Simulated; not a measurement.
**InB3: one candidate structure**

Aim: relax InB3 from this start, random cell without symmetry, and see where it ends.

Method: DFT PBE, scalar-relativistic, plane waves, PAW.

## Step 1: The starting structure

Symmetry: P1, No. 1, triclinic system. Conventional cell: a = 2.646 Å, b = 3.711 Å, c = 4.854 Å, α = 75.00°, β = 75.03°, γ = 76.28°. Around In (site symmetry 1) lie 4 B at 1.92 to 2.30 Å. B (site symmetry 1) is surrounded by 3 B at 1.50 to 1.77 Å and 1 In at 1.92 Å. B (site symmetry 1) is surrounded by 2 B at 1.77 to 2.21 Å and 3 In at 1.95 to 2.30 Å. 

As a file:

```cif
data_structure
_symmetry_space_group_name_H-M 'P 1'
_symmetry_Int_Tables_number 1
_cell_length_a 4.8538
_cell_length_b 3.7108
_cell_length_c 2.6458
_cell_angle_alpha 76.277
_cell_angle_beta 104.970
_cell_angle_gamma 104.996
_cell_volume 43.72
loop_
_atom_site_label
_atom_site_type_symbol
_atom_site_fract_x
_atom_site_fract_y
_atom_site_fract_z
_atom_site_occupancy
In1 In 0.52181 0.29677 0.21145 1
B1 B 0.90155 0.24576 0.19063 1
B2 B 0.65788 0.91689 0.80993 1
B3 B 0.04482 0.47418 0.74416 1
```

## Step 2: A loose first relaxation

input.yaml reads:

```yaml
crystal:
  lattice:
    - [4.8538173263, 0.0, 0.0]
    - [-0.9601611074, 3.5843867155, 0.0]
    - [-0.6834487009, 0.4667291535, 2.5130616554]
  atoms:
    - { symbol: In, position: [0.5218137508, 0.2967676846, 0.2114539394] }
    - { symbol: B, position: [0.9015506818, 0.2457612093, 0.1906268493] }
    - { symbol: B, position: [0.6578782247, 0.9168938583, 0.8099294376] }
    - { symbol: B, position: [0.0448217623, 0.4741769709, 0.7441573147] }
basis:
  ecutwfc: 420
kpoints:
  mp_grid: { grid: [4, 6, 6] }
hamiltonian:
  xc: pbe
scf:
  occupations: { method: gaussian, width: 0.1 }
  lower_state_search: "off"
output:
  forces: true
  stress: true
  eigenvalues: true
relax:
  adjacent_minimum: "off"
  f_tol: 0.04
  max_steps: 70
  cell: { stress_tol: 0.4 }
```

Started as:

```
$ dft run input.yaml --threads 1 --pin off --max-ram 2560MiB --backend cpu --events-out ev --progress --plain --runs-dir out
```

The program printed:

```text
Warning: RAYON_NUM_THREADS=1 ignored (pool sized by the plan → 1); use --threads N
Engine: dft, x86_64-unknown-linux-gnu
Pseudopotentials: kind: paw
Pseudopotential: In, paw, valence charge 13, recommended cutoff 420 eV (normal), In.paw
Pseudopotential: B, paw, valence charge 3, recommended cutoff 420 eV (normal), B.paw
Functional definition: PBE
  parameter kappa = 0.804
  parameter beta = 0.06672455060314922
  exchange = pbe_x(kappa = kappa, mu = beta*pi^2/3)
  correlation = pbe_c(beta = beta)
Crystal: 4 atoms, lattice volume = 43.722 Å³
Basis set: ecut = 420 eV, 865 PW (Γ), exchange–correlation on 72×50×36 points (8 copies of the dense FFT grid, shifted against one another)
Bands: 15, of which v1, the nominal top of the filled ones, is band 11 counted from 1 (10 counted from 0)
Symmetry: 1 space group operations
Space group: P1 (ITA 1), of the structure as read, at distance tolerance 3.5e-5 Å
k-points: 76 of 144 (time reversal used)
Non-local potential: In, projectors of the file, l = 0: 2, l = 1: 2, l = 2: 2, l = 3: 2
Non-local potential: B, projectors of the file, l = 0: 2, l = 1: 2, l = 2: 1
PAW form: soft (Blöchl's): semilocal exchange-correlation on the pseudo side does not see the compensation charge
PAW one-centre angular grid: In, 590 points (default); XC on 64 Gauss nodes
PAW one-centre angular grid: B, 110 points (default); XC on 64 Gauss nodes
Initial density: superposition of atomic densities (neutral atoms: chi_scale 0, normalization atom), corrected by the library's trained network
Initial wavefunctions: pseudopotential atomic-orbital guess
Functional: x = pbe(κ = 0.804, μ = 0.2195149727645171), c = pbe(β = 0.06672455060314922)
SCF iter   1: F=—  HF=-6056.641325 eV  |F-HF|=—  |Δ(HF+E_count)|=         —  Δρ=7.43e-3  dr2=2.48e-2  ethr=1.77e-3  ⟨swp⟩=6.0  Hψ=6409  notcnv=0
preconditioner: auto → none  [metal: Δε(μ)=0.018 eV  Ē_g=13.214 eV  σ=0.100 eV  W_gap=0.10  n_scr=6 (ndim 8)  ℏωp=26.3 eV  f_vac=0.000  D(μ)=2.43/eV (n_scr^D=22)  sad-step TF]
SCF iter   2: F=—  HF=-6056.638071 eV  |F-HF|=—  |Δ(HF+E_count)|=   3.25e-3  Δρ=4.07e-3  dr2=8.44e-3  ethr=1.13e-4  ⟨swp⟩=1.0  Hψ=1748  notcnv=0
SCF iter   3: F=—  HF=-6056.636696 eV  |F-HF|=—  |Δ(HF+E_count)|=   1.37e-3  Δρ=8.69e-4  dr2=6.80e-4  ethr=3.84e-5  ⟨swp⟩=2.1  Hψ=1572  notcnv=0
SCF iter   4: F=—  HF=-6056.636575 eV  |F-HF|=—  |Δ(HF+E_count)|=   1.21e-4  Δρ=3.08e-4  dr2=9.26e-5  ethr=3.09e-6  ⟨swp⟩=2.0  Hψ=1978  notcnv=0
SCF iter   5: F=—  HF=-6056.636555 eV  |F-HF|=—  |Δ(HF+E_count)|=   2.01e-5  Δρ=1.03e-4  dr2=4.95e-6  ethr=4.21e-7  ⟨swp⟩=3.0  Hψ=2000  notcnv=0
SCF iter   6: F=—  HF=-6056.636556 eV  |F-HF|=—  |Δ(HF+E_count)|=   1.58e-7  Δρ=3.02e-5  dr2=4.51e-7  ethr=2.25e-8  ⟨swp⟩=2.9  Hψ=1985  notcnv=0
SCF iter   7: F=-6056.636556 eV  HF=-6056.636556 eV  |F-HF|=2.20e-9  |Δ(HF+E_count)|=   4.97e-8  Δρ=8.19e-6  dr2=2.54e-8  ethr=4.55e-10  ⟨swp⟩=6.2  Hψ=5618  notcnv=0
SCF 1 converged in 7 iterations: F = -6056.636556 eV  dr2 = 2.54e-8
relax step   1: F+E_penalty+E_count = -6056.63655562 eV  Δ(F+E_penalty+E_count) = +0.000e0 eV  max|allowed force component| = 9.552e0 eV/Å  Δτ_max = 0.0000 Å  P = +50.565 GPa  Ω = 43.722 Å³  (7 SCF iters, dr2 threshold 1.00e-7 eV, accepted)
Crystal: 4 atoms, lattice volume = 46.829 Å³
Basis set: ecut = 420 eV, 923 PW (Γ), exchange–correlation on 72×50×36 points (8 copies of the dense FFT grid, shifted against one another)
Initial density: handed on by an earlier stage of this run
Initial wavefunctions: those handed on with the density
iter 1 solved again at ethr=1.57e-3 eV; its pass at ethr=3.10e-3 eV (dr2=3.45e-1 eV) is discarded
SCF iter   1: F=—  HF=-6059.288482 eV  |F-HF|=—  |Δ(HF+E_count)|=         —  Δρ=2.38e-2  dr2=3.45e-1  ethr=1.57e-3  ⟨swp⟩=1.0  Hψ=8992  notcnv=0
preconditioner: auto → none  [metal: Δε(μ)=0.034 eV  Ē_g=13.011 eV  σ=0.100 eV  W_gap=0.18  n_scr=8 (ndim 8)  ℏωp=25.5 eV  f_vac=0.000  D(μ)=1.01/eV (n_scr^D=6)]
SCF iter   2: F=—  HF=-6059.199812 eV  |F-HF|=—  |Δ(HF+E_count)|=   8.87e-2  Δρ=7.53e-3  dr2=2.98e-2  ethr=1.57e-3  ⟨swp⟩=3.0  Hψ=2280  notcnv=0
SCF iter   3: F=—  HF=-6059.193437 eV  |F-HF|=—  |Δ(HF+E_count)|=   6.38e-3  Δρ=3.90e-3  dr2=5.33e-3  ethr=1.35e-4  ⟨swp⟩=2.1  Hψ=2300  notcnv=0  defer=1
SCF iter   4: F=—  HF=-6059.192705 eV  |F-HF|=—  |Δ(HF+E_count)|=   7.32e-4  Δρ=1.48e-3  dr2=4.98e-4  ethr=2.42e-5  ⟨swp⟩=2.0  Hψ=1920  notcnv=0  defer=1
SCF iter   5: F=—  HF=-6059.192688 eV  |F-HF|=—  |Δ(HF+E_count)|=   1.65e-5  Δρ=3.05e-4  dr2=2.04e-5  ethr=2.26e-6  ⟨swp⟩=2.1  Hψ=1988  notcnv=0  defer=1
SCF iter   6: F=—  HF=-6059.192689 eV  |F-HF|=—  |Δ(HF+E_count)|=   9.67e-7  Δρ=5.30e-5  dr2=5.94e-7  ethr=9.26e-8  ⟨swp⟩=2.1  Hψ=1983  notcnv=0  defer=1
SCF iter   7: F=-6059.192689 eV  HF=-6059.192689 eV  |F-HF|=3.36e-9  |Δ(HF+E_count)|=   3.19e-7  Δρ=9.06e-6  dr2=2.39e-8  ethr=1.82e-9  ⟨swp⟩=5.5  Hψ=5260  notcnv=0
SCF 2 converged in 7 iterations: F = -6059.192689 eV  dr2 = 2.39e-8
relax step   2: F+E_penalty+E_count = -6059.19268931 eV  Δ(F+E_penalty+E_count) = -2.556e0 eV  max|allowed force component| = 4.427e0 eV/Å  Δτ_max = 0.1166 Å  P = +23.873 GPa  Ω = 46.829 Å³  energy of the carried Pulay correction = -4.281e-3 eV  (7 SCF iters, dr2 threshold 4.00e-7 eV, accepted)
Crystal: 4 atoms, lattice volume = 49.422 Å³
Basis set: ecut = 420 eV, 969 PW (Γ), exchange–correlation on 72×50×36 points (8 copies of the dense FFT grid, shifted against one another)
iter 1 solved again at ethr=1.28e-3 eV; its pass at ethr=3.10e-3 eV (dr2=2.82e-1 eV) is discarded
SCF iter   1: F=—  HF=-6060.955309 eV  |F-HF|=—  |Δ(HF+E_count)|=         —  Δρ=2.28e-2  dr2=2.82e-1  ethr=1.28e-3  ⟨swp⟩=1.0  Hψ=8801  notcnv=0
preconditioner: auto → none  [metal: Δε(μ)=0.021 eV  Ē_g=12.877 eV  σ=0.100 eV  W_gap=0.12  n_scr=8 (ndim 8)  ℏωp=24.8 eV  f_vac=0.000  D(μ)=0.65/eV (n_scr^D=2)]
SCF iter   2: F=—  HF=-6060.877005 eV  |F-HF|=—  |Δ(HF+E_count)|=   7.83e-2  Δρ=7.32e-3  dr2=2.07e-2  ethr=1.28e-3  ⟨swp⟩=2.7  Hψ=2149  notcnv=0
SCF iter   3: F=—  HF=-6060.873850 eV  |F-HF|=—  |Δ(HF+E_count)|=   3.16e-3  Δρ=3.37e-3  dr2=3.61e-3  ethr=9.39e-5  ⟨swp⟩=2.2  Hψ=2001  notcnv=0
SCF iter   4: F=—  HF=-6060.873611 eV  |F-HF|=—  |Δ(HF+E_count)|=   2.38e-4  Δρ=9.59e-4  dr2=2.05e-4  ethr=1.64e-5  ⟨swp⟩=2.8  Hψ=2015  notcnv=0
SCF iter   5: F=—  HF=-6060.873663 eV  |F-HF|=—  |Δ(HF+E_count)|=   5.12e-5  Δρ=1.41e-4  dr2=7.25e-6  ethr=9.34e-7  ⟨swp⟩=2.2  Hψ=1983  notcnv=0
SCF iter   6: F=-6060.873663 eV  HF=-6060.873663 eV  |F-HF|=8.64e-8  |Δ(HF+E_count)|=   3.81e-8  Δρ=3.41e-5  dr2=3.40e-7  ethr=1.82e-9  ⟨swp⟩=4.2  Hψ=6271  notcnv=0
SCF 3 converged in 6 iterations: F = -6060.873663 eV  dr2 = 3.40e-7
relax step   3: F+E_penalty+E_count = -6060.87366269 eV  Δ(F+E_penalty+E_count) = -1.681e0 eV  max|allowed force component| = 2.069e0 eV/Å  Δτ_max = 0.1192 Å  P = +10.323 GPa  Ω = 49.422 Å³  energy of the carried Pulay correction = -7.637e-3 eV  (6 SCF iters, dr2 threshold 4.00e-7 eV, accepted)
[... from here on, the SCF cycles and remarks between the steps are left out ...]
relax step   4: F+E_penalty+E_count = -6062.06908802 eV  Δ(F+E_penalty+E_count) = -1.195e0 eV  max|allowed force component| = 2.102e0 eV/Å  Δτ_max = 0.1949 Å  P = +2.956 GPa  Ω = 52.670 Å³  energy of the carried Pulay correction = -1.159e-2 eV  (7 SCF iters, dr2 threshold 4.00e-7 eV, accepted)
relax step   5: F+E_penalty+E_count = -6062.55510630 eV  Δ(F+E_penalty+E_count) = -4.860e-1 eV  max|allowed force component| = 1.165e0 eV/Å  Δτ_max = 0.1408 Å  P = -0.105 GPa  Ω = 54.759 Å³  energy of the carried Pulay correction = -1.399e-2 eV  (6 SCF iters, dr2 threshold 4.00e-7 eV, accepted)
relax step   6: F+E_penalty+E_count = -6062.88996580 eV  Δ(F+E_penalty+E_count) = -3.349e-1 eV  max|allowed force component| = 8.229e-1 eV/Å  Δτ_max = 0.1361 Å  P = -2.101 GPa  Ω = 56.014 Å³  energy of the carried Pulay correction = -1.539e-2 eV  (6 SCF iters, dr2 threshold 4.00e-7 eV, accepted)
relax step   7: F+E_penalty+E_count = -6063.09246974 eV  Δ(F+E_penalty+E_count) = -2.025e-1 eV  max|allowed force component| = 4.013e-1 eV/Å  Δτ_max = 0.1920 Å  P = -1.322 GPa  Ω = 56.483 Å³  energy of the carried Pulay correction = -1.590e-2 eV  (6 SCF iters, dr2 threshold 4.00e-7 eV, accepted)
relax step   8: F+E_penalty+E_count = -6063.19105031 eV  Δ(F+E_penalty+E_count) = -9.858e-2 eV  max|allowed force component| = 2.392e-1 eV/Å  Δτ_max = 0.1553 Å  P = -0.020 GPa  Ω = 56.021 Å³  energy of the carried Pulay correction = -1.540e-2 eV  (6 SCF iters, dr2 threshold 4.00e-7 eV, accepted)
relax step   9: F+E_penalty+E_count = -6063.23065065 eV  Δ(F+E_penalty+E_count) = -3.960e-2 eV  max|allowed force component| = 2.204e-1 eV/Å  Δτ_max = 0.1497 Å  P = -0.597 GPa  Ω = 55.285 Å³  energy of the carried Pulay correction = -1.458e-2 eV  (6 SCF iters, dr2 threshold 4.00e-7 eV, accepted)
relax step  10: F+E_penalty+E_count = -6063.23184652 eV  Δ(F+E_penalty+E_count) = -1.196e-3 eV  max|allowed force component| = 3.848e-1 eV/Å  Δτ_max = 0.1453 Å  P = +0.075 GPa  Ω = 53.838 Å³  energy of the carried Pulay correction = -1.294e-2 eV  (6 SCF iters, dr2 threshold 4.00e-7 eV, rejected (line search))
relax step  11: F+E_penalty+E_count = -6063.24446445 eV  Δ(F+E_penalty+E_count) = -1.381e-2 eV  max|allowed force component| = 9.782e-2 eV/Å  Δτ_max = 0.0612 Å  P = +0.494 GPa  Ω = 54.168 Å³  energy of the carried Pulay correction = -1.332e-2 eV  (7 SCF iters, accepted)
relax step  12: F+E_penalty+E_count = -6063.24816003 eV  Δ(F+E_penalty+E_count) = -3.696e-3 eV  max|allowed force component| = 1.725e-1 eV/Å  Δτ_max = 0.0600 Å  P = -0.105 GPa  Ω = 53.707 Å³  energy of the carried Pulay correction = -1.279e-2 eV  (6 SCF iters, dr2 threshold 4.00e-7 eV, accepted)
relax step  13: F+E_penalty+E_count = -6063.25320312 eV  Δ(F+E_penalty+E_count) = -5.043e-3 eV  max|allowed force component| = 9.762e-2 eV/Å  Δτ_max = 0.0448 Å  P = -0.158 GPa  Ω = 53.275 Å³  energy of the carried Pulay correction = -1.229e-2 eV  (6 SCF iters, dr2 threshold 4.00e-7 eV, accepted)
relax step  14: F+E_penalty+E_count = -6063.27816489 eV  Δ(F+E_penalty+E_count) = -2.496e-2 eV  max|allowed force component| = 9.014e-2 eV/Å  Δτ_max = 0.1365 Å  P = -0.097 GPa  Ω = 51.614 Å³  energy of the carried Pulay correction = -1.033e-2 eV  (6 SCF iters, dr2 threshold 4.00e-7 eV, accepted)
relax step  15: F+E_penalty+E_count = -6063.30535110 eV  Δ(F+E_penalty+E_count) = -2.719e-2 eV  max|allowed force component| = 3.085e-1 eV/Å  Δτ_max = 0.1567 Å  P = +0.427 GPa  Ω = 49.798 Å³  energy of the carried Pulay correction = -8.108e-3 eV  (7 SCF iters, dr2 threshold 4.00e-7 eV, accepted)
relax step  16: F+E_penalty+E_count = -6063.25966031 eV  Δ(F+E_penalty+E_count) = +4.569e-2 eV  max|allowed force component| = 2.480e-1 eV/Å  Δτ_max = 0.1908 Å  P = +1.909 GPa  Ω = 48.038 Å³  energy of the carried Pulay correction = -5.870e-3 eV  (6 SCF iters, dr2 threshold 4.00e-7 eV, rejected (line search))
relax step  17: F+E_penalty+E_count = -6063.29636791 eV  Δ(F+E_penalty+E_count) = +8.983e-3 eV  max|allowed force component| = 2.604e-1 eV/Å  Δτ_max = 0.0733 Å  P = +0.077 GPa  Ω = 50.077 Å³  energy of the carried Pulay correction = -8.455e-3 eV  (9 SCF iters, rejected (line search))
relax step  18: F+E_penalty+E_count = -6063.31782133 eV  Δ(F+E_penalty+E_count) = -1.247e-2 eV  max|allowed force component| = 2.068e-1 eV/Å  Δτ_max = 0.0466 Å  P = +0.165 GPa  Ω = 49.806 Å³  energy of the carried Pulay correction = -8.118e-3 eV  (7 SCF iters, accepted)
relax step  19: F+E_penalty+E_count = -6063.32387470 eV  Δ(F+E_penalty+E_count) = -6.053e-3 eV  max|allowed force component| = 1.893e-2 eV/Å  Δτ_max = 0.0714 Å  P = +0.059 GPa  Ω = 49.671 Å³  energy of the carried Pulay correction = -7.950e-3 eV  (6 SCF iters, dr2 threshold 4.00e-7 eV, accepted)
relax step  20: F+E_penalty+E_count = -6063.37040208 eV  Δ(F+E_penalty+E_count) = -4.653e-2 eV  max|allowed force component| = 1.882e-2 eV/Å  Δτ_max = 0.0000 Å  P = +0.989 GPa  Ω = 49.671 Å³  stress off target by 1.81e0 GPa  SCF on the basis re-selected at this cell (its energy is not comparable with the rows above)  (6 SCF iters)
relax step  21: F+E_penalty+E_count = -6063.37278250 eV  Δ(F+E_penalty+E_count) = -2.380e-3 eV  max|allowed force component| = 2.578e-2 eV/Å  Δτ_max = 0.0111 Å  P = +0.169 GPa  Ω = 50.001 Å³  energy of the carried Pulay correction = -4.060e-4 eV  (6 SCF iters, dr2 threshold 4.00e-7 eV, accepted)
iter 1 solved again at ethr=2.57e-7 eV; its pass at ethr=3.10e-3 eV (dr2=5.64e-5 eV) is discarded
SCF iter   1: F=—  HF=-6063.373222 eV  |F-HF|=—  |Δ(HF+E_count)|=         —  Δρ=3.48e-5  dr2=7.16e-8  ethr=2.57e-7  ⟨swp⟩=2.4  Hψ=8872  notcnv=0
preconditioner: auto → none  [insulator: Δε(μ)=0.114 eV  Ē_g=13.214 eV  σ=0.100 eV  W_gap=0.58  n_scr=8 (ndim 8)  ℏωp=24.6 eV  f_vac=0.000  D(μ)=0.33/eV (n_scr^D=0)  ε∞_Penn≈4.5]
SCF iter   2: F=—  HF=-6063.373227 eV  |F-HF|=—  |Δ(HF+E_count)|=   4.29e-6  Δρ=1.74e-5  dr2=1.84e-8  ethr=3.25e-10  ⟨swp⟩=2.1  Hψ=2005  notcnv=0
iter 3 did not close the SCF: its close was put off for the readings that it lacked (scf_convergence_deferred on its scf_iter line)
SCF iter   3: F=-6063.373227 eV  HF=-6063.373227 eV  |F-HF|=6.24e-9  |Δ(HF+E_count)|=   1.42e-7  Δρ=4.54e-6  dr2=2.48e-9  ethr=8.35e-11  ⟨swp⟩=2.0  Hψ=1977  notcnv=0
iter 4 did not close the SCF: its close was put off for the readings that it lacked (scf_convergence_deferred on its scf_iter line)
SCF iter   4: F=-6063.373227 eV  HF=-6063.373227 eV  |F-HF|=1.64e-11  |Δ(HF+E_count)|=   7.51e-9  Δρ=5.27e-7  dr2=7.72e-11  ethr=1.13e-11  ⟨swp⟩=2.0  Hψ=1976  notcnv=0
iter 5 did not close the SCF: its close was put off for the readings that it lacked (scf_convergence_deferred on its scf_iter line)
SCF iter   5: F=-6063.373227 eV  HF=-6063.373227 eV  |F-HF|=0.00e0  |Δ(HF+E_count)|=  1.91e-11  Δρ=8.14e-8  dr2=2.45e-12  ethr=1.00e-12  ⟨swp⟩=2.0  Hψ=1520  notcnv=0
SCF iter   6: F=-6063.373227 eV  HF=-6063.373227 eV  |F-HF|=9.09e-13  |Δ(HF+E_count)|=  1.82e-12  Δρ=3.26e-8  dr2=5.49e-13  ethr=1.00e-12  ⟨swp⟩=2.2  Hψ=3054  notcnv=0
SCF 22 converged in 6 iterations: F = -6063.373227 eV  dr2 = 5.49e-13
relax step  22: F+E_penalty+E_count = -6063.37322671 eV  Δ(F+E_penalty+E_count) = -4.442e-4 eV  max|allowed force component| = 2.578e-2 eV/Å  Δτ_max = 0.0000 Å  P = +0.169 GPa  Ω = 50.001 Å³  stress off target by 3.63e-1 GPa  SCF on the basis re-selected at this cell (its energy is not comparable with the rows above)  (6 SCF iters)
basis re-selected at this cell: Δ(F+E_penalty+E_count) = -4.442e-4 eV, ΔP = +0.000 GPa vs the last step (what re-selecting the basis moved, of the pressure what is left beyond the Pulay correction that the steps carried, after the strain that the cell walked since its last selection, with what the two solves' SCF thresholds leave and, on support functions, any second-order correction that the steps lacked; it is no measure of the basis error at this ecutwfc). This SCF's stress stands 3.63e-1 GPa from its target on what of the cell is left free (relax.cell.stress_tol is 4.00e-1 GPa) and its largest allowed force component is 2.58e-2 eV/Å (relax.f_tol is 4.00e-2 eV/Å): within both
SCF converged after 6 iterations
Free energy (F): -6063.373227 eV
Harris-Foulkes:  -6063.373227 eV  (|F-HF|=9.09e-13)
Internal energy: -6063.371580 eV  (E = F + TS)
E sigma→0 (E₀):  -6063.372403 eV
Entropy (-TS):   -0.001647 eV (-0.412 meV/atom)
Fermi energy:    8.994250 eV
--- Per-component energies (eV) ---
  E_band       = -10.619107
  E_kinetic    = 384.190141
  E_local      = -1259.728315  (includes V_loc(G=0)·N_el)
  E_nonlocal   = 403.169223
  E_hartree    = 491.837496
  E_xc         = -309.919597
  E_vxc        = -211.325601  (∫ρ·V_xc dr)
  E_paw        = -4390.277385  (= ΣΔE_a)
  E_vpaw       = -310.599547  (= ΣTr[D̂ρ^β])
  E_aug_tail   = 0.000018  (compensation charges beyond the density's cutoff)
  E_ewald      = -1382.643160
  E_smearing   = -0.001647  (= −TS)
  E_closure    = -0.000000  (closes the sum)
  Σ components = -6063.373227   (vs F -6063.373227, Δ=0.00e0)
--- Forces (eV/Å), atoms counted from 1 ---
  atom   1  In     0.00022313     0.00165802    -0.00036363
  atom   2  B     -0.00030598    -0.00138132    -0.00067703
  atom   3  B     -0.02569817    -0.00065728    -0.00937097
  atom   4  B      0.02578124     0.00038061     0.01041169
  max |Σ_I F_I| component: 2.20e-7 eV/Å
--- Stress (GPa, compression-positive) ---
        0.196235       0.031597      -0.130876
        0.031596       0.051448       0.047593
       -0.130876       0.047592       0.259069
  P = ⅓ Tr σ = 0.1689 GPa (1.689 kbar)
--- Band table (eV; the first three rows and the last of 76) ---
  k-point 0: bands = ["-5.8147", "-5.3531", "-5.2988", "-5.1968", "-5.1257", "-4.1726", "1.7162", "2.3388", "5.4288", "6.3264", "12.6173", "12.8651", "13.2724", "14.1149", "14.6848"]
  k-point 1: bands = ["-5.6311", "-5.3286", "-5.3033", "-5.2828", "-5.2064", "-3.7547", "1.5794", "3.2504", "4.4441", "6.5464", "10.7514", "12.3128", "12.7957", "14.0952", "14.8942"]
  k-point 2: bands = ["-5.5014", "-5.3894", "-5.3097", "-5.2637", "-5.2021", "-2.6035", "1.6551", "2.6670", "5.4213", "7.3004", "7.7147", "10.4476", "11.8190", "12.8887", "14.7241"]
  k-point 75: bands = ["-5.5916", "-5.4673", "-5.3168", "-5.2006", "-5.0359", "-1.5142", "0.3868", "4.3043", "4.9024", "7.0942", "7.1750", "9.8968", "11.5056", "11.6787", "13.5686"]
--- Relaxed structure (20 steps of the walk, 17 accepted, 2 SCFs on fresh bases) ---
  F+E_penalty+E_count = -6063.37322671 eV   max|allowed force component| = 2.578e-2 eV/Å   (the final SCF, on the basis selected at the relaxed cell)
  cell:  # Å, volume = 50.0013 Å³
    - [5.144711196490419, 0.5798093362905032, -0.2451094324906414]
    - [-0.5895340769517884, 3.6426366714306133, 0.4669565317181879]
    - [-0.7955609203244284, 0.7010027457877219, 2.7517776393410345]
  atoms:
    - { symbol: In, position: [0.40658195758776394, 0.6081687403002354, -0.13576568535703143] }
    - { symbol: B, position: [0.9065111775561729, 0.10850881344987118, 0.36397742493910584] }
    - { symbol: B, position: [0.7419829968878942, 1.0888152652729517, 0.7911742278095147] }
    - { symbol: B, position: [0.07098828756816873, 0.12810690407694186, 0.9367815736084104] }
```

Wall time 86 s (1 thread of an x86-64 CPU, shared host); peak memory 0.43 GiB.

Relaxation path:

```csv
step,E - E(step 1) (eV/cell),largest force component (eV/Å),pressure (GPa),volume (Å³)
1,0.0000,9.5523,50.56,43.72
2,-2.5561,4.4269,23.87,46.83
3,-4.2371,2.0690,10.32,49.42
4,-5.4325,2.1018,2.96,52.67
5,-5.9185,1.1651,-0.11,54.76
6,-6.2534,0.8229,-2.10,56.01
7,-6.4559,0.4013,-1.32,56.48
8,-6.5545,0.2392,-0.02,56.02
9,-6.5941,0.2204,-0.60,55.28
10,-6.5953,0.3848,0.08,53.84
11,-6.6079,0.0978,0.49,54.17
12,-6.6116,0.1725,-0.11,53.71
13,-6.6166,0.0976,-0.16,53.27
14,-6.6416,0.0901,-0.10,51.61
15,-6.6688,0.3085,0.43,49.80
16,-6.6231,0.2480,1.91,48.04
17,-6.6598,0.2604,0.08,50.08
18,-6.6813,0.2068,0.17,49.81
19,-6.6873,0.0189,0.06,49.67
20,-6.7338,0.0188,0.99,49.67
21,-6.7362,0.0258,0.17,50.00
22,-6.7367,0.0258,0.17,50.00
```

Step 1 is the start. Steps 20, 22 each repeat the geometry before them on a plane-wave basis chosen anew, so the energy can jump there without any move. Steps 10, 16, 17 were tried and not accepted. The walk judges its steps with a correction for the finite basis (Pulay term) that this column leaves out, so accepted steps can climb here and lower ones be refused.

|  | before | after | change |
| --- | --- | --- | --- |
| a (Å) | 4.854 | 5.183 | +6.8 % |
| b (Å) | 3.711 | 3.719 | +0.2 % |
| c (Å) | 2.646 | 2.949 | +11.5 % |
| α (°) | 76.28 | 66.88 | -12.3 % |
| β (°) | 104.97 | 106.58 | +1.5 % |
| γ (°) | 105.00 | 93.08 | -11.4 % |
| volume (Å³/atom) | 10.93 | 12.50 | +14.4 % |
| shortest distance (Å) | 1.497 | 1.649 | +10.1 % |
| space group (0.01 Å) | P1 | P-1 | changed |

[end of part 1 of 2]
